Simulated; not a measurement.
# Zn3Bi: the cost of one run

Method: DFT PBE, scalar-relativistic, plane waves, PAW.

### Step 1. The structure to begin with

It takes space group Pm-3m (No. 221, cubic). Conventional cell: a = 4.147 Å, b = 4.147 Å, c = 4.147 Å, α = 90.00°, β = 90.00°, γ = 90.00°. Zn (site symmetry 4/mmm) is surrounded by 8 Zn at 2.93 Å and 4 Bi at 2.93 Å. Bi (site symmetry m-3m) has 12 Zn at 2.93 Å as nearest neighbours.

Structure file:

```cif
data_structure
_symmetry_space_group_name_H-M 'P 1'
_symmetry_Int_Tables_number 1
_cell_length_a 4.1472
_cell_length_b 4.1472
_cell_length_c 4.1472
_cell_angle_alpha 90.000
_cell_angle_beta 90.000
_cell_angle_gamma 90.000
_cell_volume 71.33
loop_
_atom_site_label
_atom_site_type_symbol
_atom_site_fract_x
_atom_site_fract_y
_atom_site_fract_z
_atom_site_occupancy
Zn1 Zn 0.00000 0.50000 0.50000 1
Zn2 Zn 0.50000 0.00000 0.50000 1
Zn3 Zn 0.50000 0.50000 0.00000 1
Bi1 Bi 0.00000 0.00000 0.00000 1
```

This is candidate A: Cu3Au (L1_2) type (Pm-3m, No. 221).

(A quick probe on a coarse mesh, which set the mesh and smearing, is not shown.)

### Step 3. Coarse relaxation (candidate A)

File input.yaml:

```yaml
crystal:
  lattice:
    - [4.1472231021, 0.0, 0.0]
    - [0.0, 4.1472231021, 0.0]
    - [0.0, 0.0, 4.1472231021]
  atoms:
    - { symbol: Zn, position: [0.0, 0.5, 0.5] }
    - { symbol: Zn, position: [0.5, 0.0, 0.5] }
    - { symbol: Zn, position: [0.5, 0.5, 0.0] }
    - { symbol: Bi, position: [0.0, 0.0, 0.0] }
basis:
  ecutwfc: 420
kpoints:
  mp_grid: { grid: [4, 4, 4] }
hamiltonian:
  xc: pbe
scf:
  occupations: { method: gaussian, width: 0.1 }
  lower_state_search: "off"
output:
  forces: true
  stress: true
  eigenvalues: true
relax:
  adjacent_minimum: "off"
  f_tol: 0.04
  max_steps: 70
  cell: { stress_tol: 0.4 }
```

Launch:

```console
$ dft run input.yaml --threads 1 --pin off --max-ram 2560MiB --backend cpu --events-out ev --progress --plain --runs-dir out
```

Q: Estimate wall time and peak memory on 1 thread of Intel Xeon Platinum 8375C at 2.90GHz (Ice Lake), shared host.

About 5.9 s, with a peak of 0.41 GiB.
